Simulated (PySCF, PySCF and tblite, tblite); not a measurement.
**mu-SMe-B2H5 (CH₈B₂S): a path driven as a shift of bonds, and NMR exchange**

How fast is a shift of bonds in mu-SMe-B2H5 (CH₈B₂S), and when do the exchanging lines merge?

Computed with tblite 0.8.0 (tight binding) and PySCF 2.14.0 (DFT, with response routines of our own); each step states its level. Atoms count from 0 throughout.

## 1. The molecule as given

12 atoms, charge 0, multiplicity 1; geometry from: force field or distance geometry start.

Bonds of the start (Å): B0–H4 1.32, B0–H5 1.16, B0–H6 1.18, B0–S1 1.91, B3–H10 1.17, B3–H11 1.17, B3–H4 1.34, C2–H7 1.08, C2–H8 1.08, C2–H9 1.09, S1–B3 1.91, S1–C2 1.84.

## 2. GFN2-xTB relaxation, start minimum

The job: settings as JSON, then the geometry in Å.

```
{"job": {"xc": "GFN2-xTB", "basis": "xTB", "kind": "relax"}, "charge": 0, "multiplicity": 1}
B      0.362100     0.603100     1.241100
S     -1.091400     0.062100     0.119100
C     -0.532100    -1.590600    -0.467600
B      0.162200     1.245100    -0.695900
H      0.995700     1.344800     0.348000
H      1.046300    -0.294900     1.528200
H     -0.021500     1.332600     2.083200
H     -0.891300    -2.330800     0.233600
H      0.544900    -1.622400    -0.538100
H     -0.990500    -1.754600    -1.442200
H     -0.320200     2.292100    -0.869300
H      0.737000     0.712800    -1.566100
```

The run is started by

```bash
$ OMP_NUM_THREADS=1 python ens_run.py task.json out
```

One launch serves the whole session.

Log:

```text
step      E/eV     max force
  0    -325.37738    0.402
  1    -325.38259    0.125
  2    -325.38349    0.064
  3    -325.38382    0.045
  4    -325.38406    0.041
  5    -325.38419    0.034
  6    -325.38425    0.020
  7    -325.38428    0.011
  8    -325.38429    0.009
  9    -325.38430    0.009
 10    -325.38431    0.008
 11    -325.38431    0.007
 12    -325.38432    0.005
 13    -325.38432    0.004
 14    -325.38432    0.003
```

Relaxing gained 0.007 eV and moved the atoms by 0.01 Å on average (rms).

## 3. Relaxed scan, to the middle

The job: settings as JSON, then the geometry in Å.

```
{"job": {"xc": "GFN2-xTB", "basis": "xTB", "coordinate": [["d", [4, 3], 1], ["d", [5, 3], -1]], "kind": "drive"}, "charge": 0, "multiplicity": 1}
B      0.353572     0.607756     1.240266
S     -1.086397     0.057928     0.126287
C     -0.539549    -1.587549    -0.469420
B      0.162018     1.237274    -0.690120
H      0.996984     1.346264     0.339874
H      1.049397    -0.293910     1.529318
H     -0.022738     1.330554     2.085575
H     -0.891832    -2.334134     0.235028
H      0.541533    -1.616895    -0.540682
H     -0.987028    -1.759102    -1.443067
H     -0.316442     2.294417    -0.869352
H      0.741691     0.716692    -1.569713
```

Log:

```text
point  coordinate     E/eV
  0     -1.371     -325.36506
  1     -1.230     -325.31251
  2     -1.087     -325.23358
  3     -0.939     -325.13550
  4     -0.786     -325.03316
  5     -0.628     -324.94421
  6     -0.468     -324.88006
  7     -0.308     -324.84493
  8     -0.150     -324.83552
  9      0.004     -324.84200
```

The highest point is number 8, 12.2 kcal/mol above the first.

## 4. Relaxed scan, from the middle, back

The job: settings as JSON, then the geometry in Å.

```
{"job": {"xc": "GFN2-xTB", "basis": "xTB", "coordinate": [["d", [4, 3], 1], ["d", [5, 3], -1]], "kind": "drive"}, "charge": 0, "multiplicity": 1}
B      0.463525     0.723698     1.272556
S     -1.032309     0.240421    -0.075760
C     -0.632582    -1.524437    -0.344830
B      0.105147     1.091254    -1.142270
H      0.486979     1.902720     1.303423
H      1.460599     0.204253     0.892903
H      0.006478     0.222844     2.238169
H     -1.039303    -2.089304     0.487287
H      0.443672    -1.647614    -0.384943
H     -1.092788    -1.850625    -1.271624
H     -0.041458     2.238677    -1.266133
H      0.881738     0.480167    -1.759645
```

Log:

```text
point  coordinate     E/eV
  0     -0.152     -324.83566
  1     -0.316     -324.84438
  2     -0.483     -324.88499
  3     -0.649     -324.95519
  4     -0.811     -325.04931
  5     -0.971     -325.15746
  6     -1.122     -325.25522
  7     -1.271     -325.33081
```

## 5. Relaxed scan, from the middle, on

job is that of step 4.

Log:

```text
point  coordinate     E/eV
  0      0.167     -324.86053
  1      0.327     -324.89137
  2      0.490     -324.94197
  3      0.652     -325.01384
  4      0.813     -325.10548
  5      0.970     -325.20549
  6      1.119     -325.29149
  7      1.266     -325.35279
```

## 6. Nudged elastic band, leg 1

The job: settings as JSON, then the geometry in Å.

```
{"job": {"xc": "GFN2-xTB", "basis": "xTB", "kind": "neb"}, "charge": 0, "multiplicity": 1}
B      0.356730     0.613286     1.226527
S     -1.084355     0.056458     0.117872
C     -0.537048    -1.594748    -0.461658
B      0.162641     1.231590    -0.707036
H      0.998271     1.347762     0.321568
H      1.053671    -0.286391     1.519553
H     -0.019547     1.340710     2.068004
H     -0.821482    -2.326086     0.288038
H      0.537124    -1.601289    -0.606337
H     -1.045199    -1.807841    -1.396651
H     -0.316505     2.287307    -0.892809
H      0.742044     0.706016    -1.583955
```

Log:

```text
image   E - E0 / eV
  0       0.0000
  1       0.1241
  2       0.4863
  3       0.5450
  4       0.4717
  5       0.1703
  6      -0.0000
```

The highest point is number 3, 12.6 kcal/mol above the first.

## 7. Saddle search, leg 1

The job: settings as JSON, then the geometry in Å.

```
{"job": {"xc": "GFN2-xTB", "basis": "xTB", "kind": "saddle"}, "charge": 0, "multiplicity": 1}
B      0.457556     0.730561     1.285503
S     -1.024280     0.227633    -0.073162
C     -0.619377    -1.536921    -0.345416
B      0.096885     1.098263    -1.141388
H      0.525809     1.908659     1.286173
H      1.432930     0.163734     0.919935
H     -0.023343     0.282728     2.264510
H     -1.030814    -2.100163     0.485514
H      0.456550    -1.663813    -0.383796
H     -1.079098    -1.860139    -1.273592
H     -0.078428     2.242793    -1.262517
H      0.885610     0.506665    -1.761764
```

Log:

```text
step      E/eV     max force
  0    -324.83935   0.0314
  1    -324.83533   0.0992
  2    -324.83716   0.0283
  3    -324.83584   0.0492
  4    -324.83600   0.0068
  5    -324.83600   0.0014
lowest wavenumbers (cm-1): -223.1 87.3 139.8 208.7 273.9 328.8
```

Point group C1; 1 imaginary mode, 223i cm⁻¹, carried by H4, H6, H5. Steps downhill from it reached both ends.

## 8. DFT refinement, start: PBE0-D3(BJ)/def2-SVP

The job: settings as JSON, then the geometry in Å.

```
{"job": {"xc": "PBE0", "basis": "def2-SVP", "kind": "refine"}, "charge": 0, "multiplicity": 1}
B      0.353572     0.607756     1.240266
S     -1.086397     0.057928     0.126287
C     -0.539549    -1.587549    -0.469420
B      0.162018     1.237274    -0.690120
H      0.996984     1.346264     0.339874
H      1.049397    -0.293910     1.529318
H     -0.022738     1.330554     2.085575
H     -0.891832    -2.334134     0.235028
H      0.541533    -1.616895    -0.540682
H     -0.987028    -1.759102    -1.443067
H     -0.316442     2.294417    -0.869352
H      0.741691     0.716692    -1.569713
```

Log:

```text
step      E/eV     max force
  0    -13343.54097   1.1080
  1    -13343.67800   0.3172
  2    -13343.68602   0.0809
  3    -13343.68675   0.0318
  4    -13343.68680   0.0227
  5    -13343.68683   0.0117
```

It took 51 s on 1 thread of Arm Neoverse N1, shared host; peak memory 0.52 GiB.

The energy fell by 0.146 eV, and the atoms moved 0.07 Å (root mean square).

DFT refinement, saddle of leg 1: PBE0-D3(BJ)/def2-SVP:

The job: settings as JSON, then the geometry in Å.

```
{"job": {"xc": "PBE0", "basis": "def2-SVP", "kind": "refine"}, "charge": 0, "multiplicity": 1}
B      0.462220     0.724374     1.279833
S     -1.032285     0.213023    -0.063688
C     -0.611672    -1.544531    -0.355644
B      0.081251     1.111748    -1.119418
H      0.598236     1.896716     1.210564
H      1.406673     0.085642     0.961424
H     -0.049943     0.370093     2.281760
H     -1.017760    -2.119301     0.470250
H      0.465268    -1.663215    -0.396768
H     -1.070344    -1.860763    -1.286958
H     -0.123171     2.249858    -1.253676
H      0.891527     0.536357    -1.727680
```

Log:

```text
step      E/eV     max force
  0    -13342.42160   0.9988
  1    -13342.53527   0.3988
  2    -13342.58106   0.2112
  3    -13342.60093   0.1756
  4    -13342.60925   0.3186
  5    -13342.60822   0.1062
  6    -13342.61531   0.1126
  7    -13342.61621   0.1117
  8    -13342.60599   0.3680
  9    -13342.61539   0.1258
 10    -13342.61665   0.0677
 11    -13342.61679   0.0667
 12    -13342.61694   0.0893
 13    -13342.61597   0.1165
 14    -13342.61711   0.0330
 15    -13342.61714   0.0102
```

Wall time 2.2 min (1 thread of Arm Neoverse N1, shared host); peak memory 0.52 GiB.

Gain 0.196 eV; displacement 0.19 Å root mean square.

## 9. Shieldings, start: PBE0/pcSseg-1

The job: settings as JSON, then the geometry in Å.

```
{"job": {"kind": "nmr", "xc": "PBE0", "basis": "pcSseg-1", "pop": false}, "charge": 0, "multiplicity": 1}
B      0.322757     0.622193     1.201275
S     -1.113093     0.015934     0.103629
C     -0.556466    -1.609506    -0.478434
B      0.155010     1.227238    -0.643734
H      1.060580     1.325989     0.335789
H      1.074119    -0.271106     1.507363
H     -0.057467     1.420553     2.019395
H     -0.869228    -2.362680     0.256997
H      0.534233    -1.617838    -0.588657
H     -1.037083    -1.810447    -1.445104
H     -0.310102     2.332363    -0.760607
H      0.797948     0.726601    -1.533918
```

Log:

```text
coarse grid: 9848 points
cycle   1  E = -490.4762695442  dE =  1.979e-01  |g| = 2.432e-01  |ddm| = 2.892e+00
cycle   2  E = -490.4814828247  dE = -5.213e-03  |g| = 2.218e-01  |ddm| = 5.744e-01
cycle   3  E = -490.4961590575  dE = -1.468e-02  |g| = 3.753e-02  |ddm| = 2.838e-01
cycle   4  E = -490.4965456632  dE = -3.866e-04  |g| = 8.898e-03  |ddm| = 5.929e-02
cycle   5  E = -490.4965657550  dE = -2.009e-05  |g| = 3.186e-03  |ddm| = 1.400e-02
cycle   6  E = -490.4965684373  dE = -2.682e-06  |g| = 8.084e-04  |ddm| = 3.943e-03
final grid: 88352 points
cycle   7  E = -490.5217159915  dE = -2.601e-05  |g| = 8.162e-03  |ddm| = 2.708e-02
cycle   8  E = -490.5217093510  dE =  6.641e-06  |g| = 9.653e-03  |ddm| = 1.608e-02
cycle   9  E = -490.5217334267  dE = -2.408e-05  |g| = 4.660e-04  |ddm| = 9.412e-03
cycle  10  E = -490.5217334929  dE = -6.629e-08  |g| = 1.256e-04  |ddm| = 8.377e-04
cycle  11  E = -490.5217334971  dE = -4.145e-09  |g| = 4.877e-05  |ddm| = 2.173e-04
cycle  12  E = -490.5217334978  dE = -7.027e-10  |g| = 1.072e-05  |ddm| = 7.029e-05
converged SCF energy = -490.5217334978

GIAO shielding tensors (ppm)
atom      isotropic    diamagn.    paramagn.     s11        s22        s33       span
  0 B      127.794     197.950     -70.156    112.775    127.515    143.092     30.316
  1 S      732.155    1058.899    -326.745    564.765    587.573   1044.127    479.362
  2 C      156.229     252.018     -95.789    128.122    150.031    190.534     62.411
  3 B      127.698     197.956     -70.258    112.621    127.444    143.029     30.408
  4 H       32.139      29.508       2.630     28.415     30.016     37.985      9.570
  5 H       29.428      30.353      -0.924     26.063     27.869     34.353      8.290
  6 H       29.438      29.430       0.007     25.405     26.445     36.462     11.057
  7 H       29.123      29.437      -0.314     23.863     26.015     37.491     13.629
  8 H       30.199      30.830      -0.632     24.795     28.666     37.135     12.340
  9 H       29.124      29.423      -0.300     23.860     26.010     37.501     13.641
 10 H       29.436      29.426       0.010     25.403     26.440     36.463     11.059
 11 H       29.421      30.344      -0.923     26.060     27.860     34.344      8.284
```

Run time: 12 s. Hardware: 1 thread of Arm Neoverse N1, shared host; peak memory 0.54 GiB.

This run: HOMO -8.75 eV, LUMO 0.57 eV; dipole 2.46 D.

## 10. Shieldings, saddle of leg 1: PBE0/pcSseg-1

The job: settings as JSON, then the geometry in Å.

```
{"job": {"kind": "nmr", "xc": "PBE0", "basis": "pcSseg-1", "pop": false}, "charge": 0, "multiplicity": 1}
B      0.391955     0.741604     1.129533
S     -1.098544     0.156992    -0.057487
C     -0.667553    -1.575031    -0.351971
B      0.234761     1.121467    -0.891167
H      0.360382     1.958227     1.064653
H      1.395349     0.197547     0.697424
H      0.124128     0.366955     2.249245
H     -1.021804    -2.165053     0.503018
H      0.421915    -1.668976    -0.446655
H     -1.164964    -1.913664    -1.270020
H     -0.029174     2.272864    -1.104740
H      1.053549     0.507067    -1.521833
```

Log:

```text
coarse grid: 9848 points
cycle   1  E = -490.4301346283  dE =  1.386e-01  |g| = 2.717e-01  |ddm| = 2.860e+00
cycle   2  E = -490.4319294431  dE = -1.795e-03  |g| = 2.702e-01  |ddm| = 6.218e-01
cycle   3  E = -490.4553008406  dE = -2.337e-02  |g| = 3.503e-02  |ddm| = 3.257e-01
cycle   4  E = -490.4556237444  dE = -3.229e-04  |g| = 9.490e-03  |ddm| = 5.464e-02
cycle   5  E = -490.4556464277  dE = -2.268e-05  |g| = 3.098e-03  |ddm| = 1.479e-02
cycle   6  E = -490.4556492327  dE = -2.805e-06  |g| = 8.795e-04  |ddm| = 4.321e-03
final grid: 88352 points
cycle   7  E = -490.4815885243  dE = -2.793e-05  |g| = 7.809e-03  |ddm| = 2.832e-02
cycle   8  E = -490.4815825289  dE =  5.995e-06  |g| = 9.222e-03  |ddm| = 1.454e-02
cycle   9  E = -490.4816044038  dE = -2.187e-05  |g| = 5.029e-04  |ddm| = 8.606e-03
cycle  10  E = -490.4816044841  dE = -8.027e-08  |g| = 1.100e-04  |ddm| = 8.374e-04
cycle  11  E = -490.4816044873  dE = -3.149e-09  |g| = 5.135e-05  |ddm| = 1.900e-04
cycle  12  E = -490.4816044880  dE = -7.909e-10  |g| = 1.145e-05  |ddm| = 6.747e-05
converged SCF energy = -490.4816044880

GIAO shielding tensors (ppm)
atom      isotropic    diamagn.    paramagn.     s11        s22        s33       span
  0 B      149.444     194.955     -45.511    101.769    159.698    186.864     85.095
  1 S      628.831    1058.507    -429.676    517.561    573.097    795.834    278.273
  2 C      155.913     252.102     -96.189    123.604    154.743    189.390     65.787
  3 B       75.814     196.284    -120.471     49.116     66.039    112.285     63.169
  4 H       29.692      29.029       0.664     25.093     26.907     37.078     11.985
  5 H       30.297      30.421      -0.124     26.414     28.386     36.092      9.678
  6 H       27.991      28.763      -0.771     25.053     26.294     32.627      7.574
  7 H       29.040      29.595      -0.556     23.925     26.271     36.923     12.998
  8 H       30.137      30.614      -0.477     25.507     28.316     36.588     11.081
  9 H       28.957      29.194      -0.238     23.711     25.894     37.265     13.553
 10 H       26.513      29.423      -2.911     23.424     26.032     30.081      6.657
 11 H       26.715      29.753      -3.038     23.992     26.275     29.879      5.887
```

Wall time 17 s (1 thread of Arm Neoverse N1, shared host); peak memory 0.54 GiB.

This run: HOMO -8.63 eV, LUMO -0.86 eV; dipole 2.95 D.

The fields below are evaluated on a grid from the run's orbitals.

Frontier orbitals at PBE0/pcSseg-1, with the share of their density that lies nearest to each atom:

```tsv
orbital	energy (eV)	lies on
HOMO	-8.63	H5 23 %; H4 15 %; S1 15 %
LUMO	-0.86	B3 40 %; 4 H atoms about 9 % each; S1 10 %
```

ELF in a plane through or near 7 of the atoms.

Ten even steps from '0' (0.00) to '9' (1.00):
```
0000000000000000000000000000
0000000000000000000000000000
0000000000000000000000000000
0000000000000000000000000000
0000000000000001113551000000
0000000100000122258997300000
0000189981000242179999600000
0000599995101450638997300000
0001599996423672305641000000
0000146732376566543332100000
0000025741465565468999820000
0000289998522451228999940000
0000299998300243216999820000
0000089995000489986455300000
0000000210000899999310000000
0000000000001899999300000000
0000000000000379985000000000
0000000000000001100000000000
0000000000000000000000000000
0000000000000000000000000000
```
The map spans 10.0 Å across and 9.5 Å up, centred on the molecule. Atoms in the plane (x, y in Å): B0 (1.0, -1.0), C2 (-1.7, 0.0), B3 (0.9, 1.1), H4 (2.1, -0.6), H6 (0.8, -2.1), H7 (-2.2, -0.9), H9 (-2.4, 0.9).

log10 of the density (e/Å³) in the same plane.

Ten even steps from '0' (-4.0) to '9' (1.3):
```
0000000000000000000000000000
0000000000000000000000000000
0000000000000111111110000000
0000000000011222222221100000
0000011111122334444433210000
0000122332233455555554321000
0002344554444566677664321000
0012356666555667977664321000
0013456777666677876654321000
0013456788777776666654422000
0013456788776676666765432100
0012356777666667877775532100
0012355776555567877665432100
0001244555444567776554322000
0000122333333567766443211000
0000011111223456655432210000
0000000000112334443221000000
0000000000011222222110000000
0000000000000001110000000000
0000000000000000000000000000
```
The map spans 10.0 Å across and 9.5 Å up, centred on the molecule. Atoms in the plane (x, y in Å): B0 (1.0, -1.0), C2 (-1.7, 0.0), B3 (0.9, 1.1), H4 (2.1, -0.6), H6 (0.8, -2.1), H7 (-2.2, -0.9), H9 (-2.4, 0.9).

On the surface of density 0.002 e/bohr³ the electrostatic potential runs from -0.81 to 1.29 V.

## 11. Kinetics and line shapes

The job: settings as JSON, then the geometry in Å.

```
{"job": {"charge": 0, "mult": 1, "kind": "path", "motion": "shift", "what": "exchange of bridging and terminal hydrogen", "atoms": [4, 5, 0, 3], "drives": [{"terms": [["d", [4, 3], 1], ["d", [5, 3], -1]], "neg": true, "n": 14}], "study": "path", "level": {"kind": "nmr", "xc": "PBE0", "basis": "pcSseg-1"}, "fields": [200, 250, 600], "first": 3, "seed": 904, "refine": {"xc": "PBE0", "basis": "def2-SVP"}}, "charge": 0, "multiplicity": 1}
B      0.353572     0.607756     1.240266
S     -1.086397     0.057928     0.126287
C     -0.539549    -1.587549    -0.469420
B      0.162018     1.237274    -0.690120
H      0.996984     1.346264     0.339874
H      1.049397    -0.293910     1.529318
H     -0.022738     1.330554     2.085575
H     -0.891832    -2.334134     0.235028
H      0.541533    -1.616895    -0.540682
H     -0.987028    -1.759102    -1.443067
H     -0.316442     2.294417    -0.869352
H      0.741691     0.716692    -1.569713
```

Log:

```text
stationary points (kcal/mol above the start)
  n  kind          group   xTB      DFT    lowest mode
  0  minimum      Cs       0.00     0.00      91.8
  1  saddle       C1      12.64    25.11    -223.1
  2  minimum      Cs      -0.00     0.00      94.4

GFN2-xTB energies: T/K, barrier G, reaction G (kcal/mol), k forward, k back (1/s)
 150.00    11.57     0.00   0.000176   0.000176
 200.00    11.48     0.00       4.75       4.76
 250.00    11.39     0.00   2.31e+03   2.32e+03
 298.15    11.29     0.00   1.31e+05   1.31e+05
 350.00    11.19     0.00   2.98e+06   2.99e+06
 400.00    11.10    -0.00   2.87e+07   2.87e+07
 500.00    10.93    -0.00   6.98e+08   6.97e+08

PBE0-D3(BJ)/def2-SVP energies: T/K, barrier G, reaction G (kcal/mol), k forward, k back (1/s)
 150.00    23.59     0.00   5.35e-22   5.38e-22
 200.00    23.50     0.00   3.46e-13   3.48e-13
 250.00    23.41     0.00   7.15e-08   7.18e-08
 298.15    23.32     0.00   0.000201   0.000202
 350.00    23.22     0.00     0.0928      0.093
 400.00    23.12     0.00       7.74       7.75
 500.00    22.95    -0.00   3.88e+03   3.88e+03

PBE0/pcSseg-1 + D3(BJ) energies: T/K, barrier G, reaction G (kcal/mol), k forward, k back (1/s)
 150.00    24.03     0.00   1.21e-22   1.21e-22
 200.00    23.95     0.00   1.13e-13   1.14e-13
 250.00    23.85     0.00   2.93e-08   2.94e-08
 298.15    23.76     0.00   9.51e-05   9.54e-05
 350.00    23.66     0.00      0.049     0.0491
 400.00    23.57     0.00       4.43       4.43
 500.00    23.39    -0.00   2.48e+03   2.48e+03
```

Barriers by level (kcal/mol; entropies in cal/(mol K)). Zero-point and thermal terms come from xTB in every row. ΔG‡ leaves symmetry out; the rate counts equivalent paths (a factor of 4); effective ΔG‡, where given, is the barrier that would give that rate by Eyring's equation alone:

```tsv
level	ΔE‡	with zero-point	ΔH‡	ΔS‡	ΔG‡ (298 K)	ΔE of reaction	k at 298 K (1/s)	effective ΔG‡
GFN2-xTB	12.64	11.70	11.94	2.2	11.29	0.00	1.3e+05	10.47
PBE0-D3(BJ)/def2-SVP	24.67	23.72	23.97	2.2	23.32	0.00	0.0002	22.50
PBE0/pcSseg-1 + D3(BJ)	25.11	24.16	24.41	2.2	23.76	0.00	9.5e-05	22.94
```

Sites that the driver pairs across this motion, and where their lines would merge (no couplings; faster rotations or exchange between molecules can average them sooner):

```tsv
nucleus	sites: shielding (ppm)	proton frequency (MHz)	spread (Hz)	coalescence (K)	lines at 298 K
1H	H4: 32.14; H5, H11: 29.43; H6, H10: 29.44	200	543	485	3
1H	H4: 32.14; H5, H11: 29.43; H6, H10: 29.44	250	678	489	3
1H	H4: 32.14; H5, H11: 29.43; H6, H10: 29.44	600	1628	506	3
```

## 12. Summary of results

| quantity | value |
| --- | --- |
| barrier (PBE0/pcSseg-1 + D3(BJ)) | ΔE‡ 25.1, ΔG‡(298 K) 23.8 kcal/mol |
| barrier (GFN2-xTB) | ΔE‡ 12.6 kcal/mol |
| rate at 298 K | 9.5e-05 s⁻¹ |
| end of the path | the start, renumbered or mirrored |
| coalescence of 1H H4 | 506 K at 600 MHz |

The barrier is 25.1 kcal/mol at the DFT level (xTB: 12.6); with thermal terms and the count of paths the DFT value gives a rate of 9.5e-05 s⁻¹ at 298 K. An error of 1.4 kcal/mol changes that rate tenfold. The 1H lines of H4 and its partners, 1628 Hz apart at 600 MHz, merge at 506 K, so by this path alone the exchange at 298 K is slow for them; other paths were not followed.
